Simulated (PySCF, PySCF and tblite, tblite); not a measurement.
# C8H15+: a path driven as ring inversion, and NMR exchange, part 4 of 4

PySCF and tblite. Atoms count from 0. Earlier steps stand in the parts before.

## 22. Single-point energy, saddle of leg 3: PBE0/def2-SVP

The job: settings as JSON, then the geometry in Å.

```
{"job": {"kind": "sp", "xc": "PBE0", "basis": "def2-SVP", "pop": false}, "charge": 1, "multiplicity": 1}
C      2.629467    -0.298990     0.536906
C      1.215413    -0.158881     0.230935
C      0.288514    -1.229013     0.543435
C     -0.826312    -1.528834    -0.486019
C     -1.716985    -0.340560    -0.877822
C     -1.783178     0.740676     0.197274
C     -0.568384     1.678709     0.180225
C      0.743783     1.074979    -0.371946
H      2.834360     0.278753     1.447633
H      3.257184     0.169174    -0.223988
H      2.940425    -1.325180     0.716169
H      0.809484    -2.155447     0.792113
H     -0.224082    -0.894269     1.459518
H     -0.362570    -1.957582    -1.375776
H     -1.442435    -2.308244    -0.037903
H     -2.721576    -0.724092    -1.058598
H     -1.391773     0.101554    -1.820332
H     -1.911027     0.277655     1.176687
H     -2.674010     1.348787     0.036707
H     -0.375688     2.056852     1.185578
H     -0.788259     2.540105    -0.450351
H      0.546438     0.811791    -1.422797
H      1.521212     1.842055    -0.377645
```

Standard output:

```text
coarse grid: 17992 points
cycle   1  E = -312.8872176139  dE =  1.102e+00  |g| = 4.333e-01  |ddm| = 4.786e+00
cycle   2  E = -312.8609801624  dE =  2.624e-02  |g| = 5.491e-01  |ddm| = 1.361e+00
cycle   3  E = -312.9376454281  dE = -7.667e-02  |g| = 6.351e-02  |ddm| = 6.786e-01
cycle   4  E = -312.9385706162  dE = -9.252e-04  |g| = 2.393e-02  |ddm| = 1.002e-01
cycle   5  E = -312.9387175563  dE = -1.469e-04  |g| = 5.757e-03  |ddm| = 3.007e-02
cycle   6  E = -312.9387257129  dE = -8.157e-06  |g| = 8.718e-04  |ddm| = 9.249e-03
final grid: 170248 points
cycle   7  E = -312.9885776960  dE = -7.675e-05  |g| = 9.444e-03  |ddm| = 6.748e-02
cycle   8  E = -312.9885719844  dE =  5.712e-06  |g| = 1.067e-02  |ddm| = 2.151e-02
cycle   9  E = -312.9886017711  dE = -2.979e-05  |g| = 8.718e-04  |ddm| = 1.164e-02
cycle  10  E = -312.9886019470  dE = -1.759e-07  |g| = 2.008e-04  |ddm| = 1.578e-03
cycle  11  E = -312.9886019567  dE = -9.701e-09  |g| = 5.806e-05  |ddm| = 2.774e-04
cycle  12  E = -312.9886019576  dE = -8.864e-10  |g| = 1.407e-05  |ddm| = 9.291e-05
converged SCF energy = -312.9886019576
```

Run time: 11 s. Hardware: 1 thread of Arm Neoverse V2, shared host; peak memory 0.68 GiB.

Key values: HOMO -13.16 eV, LUMO -8.08 eV.

Single-point energy, minimum 3: PBE0/def2-SVP:

The job: settings as JSON, then the geometry in Å.

```
{"job": {"kind": "sp", "xc": "PBE0", "basis": "def2-SVP", "pop": false}, "charge": 1, "multiplicity": 1}
C      2.431373    -0.406493    -0.345110
C      1.158898    -0.024853     0.244212
C      0.409855    -0.993860     1.029575
C     -0.847494    -1.490122     0.236262
C     -1.274927    -0.579570    -0.911236
C     -1.776102     0.797732    -0.476210
C     -0.815739     1.550331     0.451390
C      0.640977     1.320626     0.060141
H      3.110584    -0.767077     0.433907
H      2.909231     0.387015    -0.914039
H      2.288896    -1.283236    -0.986130
H      1.016187    -1.853617     1.311491
H      0.036637    -0.505182     1.933453
H     -0.591063    -2.464173    -0.180167
H     -1.676069    -1.626685     0.928989
H     -2.082904    -1.076698    -1.449283
H     -0.445809    -0.469152    -1.615225
H     -2.733713     0.689684     0.032538
H     -1.951324     1.388904    -1.375608
H     -0.978750     1.249434     1.487014
H     -1.031385     2.616967     0.396195
H      0.844383     1.680650    -0.955807
H      1.285172     1.957460     0.689228
```

Standard output:

```text
coarse grid: 17992 points
cycle   1  E = -312.8920063240  dE =  1.111e+00  |g| = 4.367e-01  |ddm| = 4.782e+00
cycle   2  E = -312.8640735758  dE =  2.793e-02  |g| = 5.574e-01  |ddm| = 1.318e+00
cycle   3  E = -312.9429511540  dE = -7.888e-02  |g| = 6.587e-02  |ddm| = 6.650e-01
cycle   4  E = -312.9439222708  dE = -9.711e-04  |g| = 2.599e-02  |ddm| = 9.663e-02
cycle   5  E = -312.9440934765  dE = -1.712e-04  |g| = 6.275e-03  |ddm| = 3.298e-02
cycle   6  E = -312.9441030153  dE = -9.539e-06  |g| = 1.193e-03  |ddm| = 9.847e-03
final grid: 170248 points
cycle   7  E = -312.9928522432  dE = -7.135e-05  |g| = 9.089e-03  |ddm| = 6.096e-02
cycle   8  E = -312.9928452309  dE =  7.012e-06  |g| = 1.060e-02  |ddm| = 2.085e-02
cycle   9  E = -312.9928744341  dE = -2.920e-05  |g| = 8.433e-04  |ddm| = 1.177e-02
cycle  10  E = -312.9928745981  dE = -1.640e-07  |g| = 1.901e-04  |ddm| = 1.450e-03
cycle  11  E = -312.9928746065  dE = -8.397e-09  |g| = 5.532e-05  |ddm| = 2.452e-04
cycle  12  E = -312.9928746073  dE = -7.826e-10  |g| = 1.262e-05  |ddm| = 8.113e-05
converged SCF energy = -312.9928746073
```

Wall time 11 s (1 thread of Arm Neoverse V2, shared host); peak memory 0.71 GiB.

Key values: HOMO -13.17 eV, LUMO -8.06 eV.

## 23. Second level: PBE0/def2-SVP + D3(BJ)

The job: settings as JSON, then the geometry in Å.

```
{"job": {"smiles": "C[C+]1CCCCCC1", "charge": 1, "mult": 1, "motion": "ring", "what": "7-membered ring", "atoms": [1, 2, 3, 4, 5, 6, 7], "ring": [1, 2, 3, 4, 5, 6, 7], "study": "path", "level": {"kind": "nmr", "xc": "PBE0", "basis": "def2-SVP", "wide": true}, "fields": [60, 270, 360], "first": 5, "seed": 319, "kind": "pathvar"}, "charge": 1, "multiplicity": 1}
C      2.335410    -0.563208     1.021291
C      1.240115    -0.151117     0.154678
C      0.555866    -1.153705    -0.635780
C     -0.836397    -1.420959     0.035278
C     -1.922700    -0.459973    -0.418057
C     -1.700155     0.987527     0.017659
C     -0.450971     1.626277    -0.588794
C      0.831837     1.242039     0.144247
H      2.758216     0.245884     1.611288
H      3.121938    -1.034196     0.423342
H      2.000980    -1.364464     1.687893
H      0.341051    -0.797220    -1.645092
H      1.116219    -2.086667    -0.680895
H     -1.113328    -2.434523    -0.254098
H     -0.737612    -1.399784     1.121340
H     -2.867755    -0.806178     0.003931
H     -2.019048    -0.501207    -1.504599
H     -1.650585     1.042738     1.106730
H     -2.568082     1.566621    -0.296754
H     -0.547306     2.710634    -0.528212
H     -0.383109     1.370212    -1.647999
H      1.684983     1.787829    -0.292833
H      0.805680     1.620425     1.175514
```

Standard output:

```text
stationary points (kcal/mol above the start)
  n  kind          group   xTB      DFT    lowest mode
  0  minimum      C1       0.00     0.00      68.0
  1  intermediate C1       2.57     2.44      94.5
  2  saddle       C1       6.31     6.18    -119.7
  3  intermediate C1       2.75     2.83      48.0
  4  saddle       C1       5.65     5.71     -86.6
  5  intermediate C1       2.75     2.80      49.6
  6  saddle       C1      10.55    10.24    -226.9
  7  minimum      C1       0.00     0.00      70.4

GFN2-xTB energies: T/K, barrier G, reaction G (kcal/mol), k forward, k back (1/s)
 150.00    10.80     0.01   0.000573   0.000594
 200.00    10.85     0.01       5.83          6
 250.00    10.91     0.01    1.5e+03   1.53e+03
 298.15    11.00     0.01   5.41e+04   5.53e+04
 350.00    11.10     0.01   8.55e+05   8.71e+05
 400.00    11.21     0.01    6.2e+06    6.3e+06
 500.00    11.48     0.01   9.83e+07   9.96e+07

PBE0/pcSseg-1 + D3(BJ) energies: T/K, barrier G, reaction G (kcal/mol), k forward, k back (1/s)
 150.00    10.50     0.01    0.00158    0.00164
 200.00    10.55     0.01       12.5       12.8
 250.00    10.61     0.01   2.75e+03   2.82e+03
 298.15    10.69     0.01   9.01e+04   9.19e+04
 350.00    10.80     0.01   1.32e+06   1.34e+06
 400.00    10.91     0.01   9.04e+06   9.19e+06
 500.00    11.18     0.01   1.32e+08   1.34e+08

PBE0/def2-SVP + D3(BJ) energies: T/K, barrier G, reaction G (kcal/mol), k forward, k back (1/s)
 150.00    10.48     0.01    0.00166    0.00172
 200.00    10.53     0.01       12.9       13.3
 250.00    10.60     0.01   2.83e+03    2.9e+03
 298.15    10.68     0.01   9.23e+04   9.42e+04
 350.00    10.78     0.01   1.35e+06   1.37e+06
 400.00    10.90     0.01   9.21e+06   9.36e+06
 500.00    11.16     0.01   1.34e+08   1.36e+08
```

Run time: 5 min. Hardware: 1 thread of Arm Neoverse V2, shared host; peak memory 0.98 GiB. This counts the runs that the step sums up.

Barriers by level (kcal/mol; entropies in cal/(mol K)). Zero-point and thermal terms come from xTB in every row. ΔG‡ leaves symmetry out; the rate counts one path and all 3 saddles; effective ΔG‡, where given, is the barrier that would give that rate by Eyring's equation alone:

```csv
level,ΔE‡,with zero-point,ΔH‡,ΔS‡,ΔG‡ (298 K),ΔE of reaction,k at 298 K (1/s),effective ΔG‡
GFN2-xTB,10.55,10.76,10.44,-1.9,11.00,0.00,5.4e+04,11.00
PBE0/pcSseg-1 + D3(BJ),10.25,10.46,10.14,-1.9,10.69,0.00,9e+04,10.69
PBE0/def2-SVP + D3(BJ),10.24,10.44,10.12,-1.9,10.68,0.00,9.2e+04,10.68
```

## 24. Summary of results

What follows sums up all 4 parts.

```
                               quantity                               value
       barrier (PBE0/pcSseg-1 + D3(BJ))  ΔE‡ 10.2, ΔG‡(298 K) 10.7 kcal/mol
                     barrier (GFN2-xTB)                   ΔE‡ 10.6 kcal/mol
                          rate at 298 K                           9e+04 s⁻¹
                        end of the path   the start, renumbered or mirrored
                  coalescence of ¹H H13                    242 K at 360 MHz
stages that failed or stayed incomplete                                   1
```

What this shows: The barrier is 10.2 kcal/mol at the DFT level (xTB: 10.6); with thermal terms and the count of paths the DFT value gives a rate of 9e+04 s⁻¹ at 298 K. An error of 1.4 kcal/mol changes that rate tenfold. The ¹H lines of H13 and its partners, 591 Hz apart at 360 MHz, merge at 242 K, so by this path alone the exchange at 298 K is fast for them; other paths were not followed. Low legs of the path were not refined.
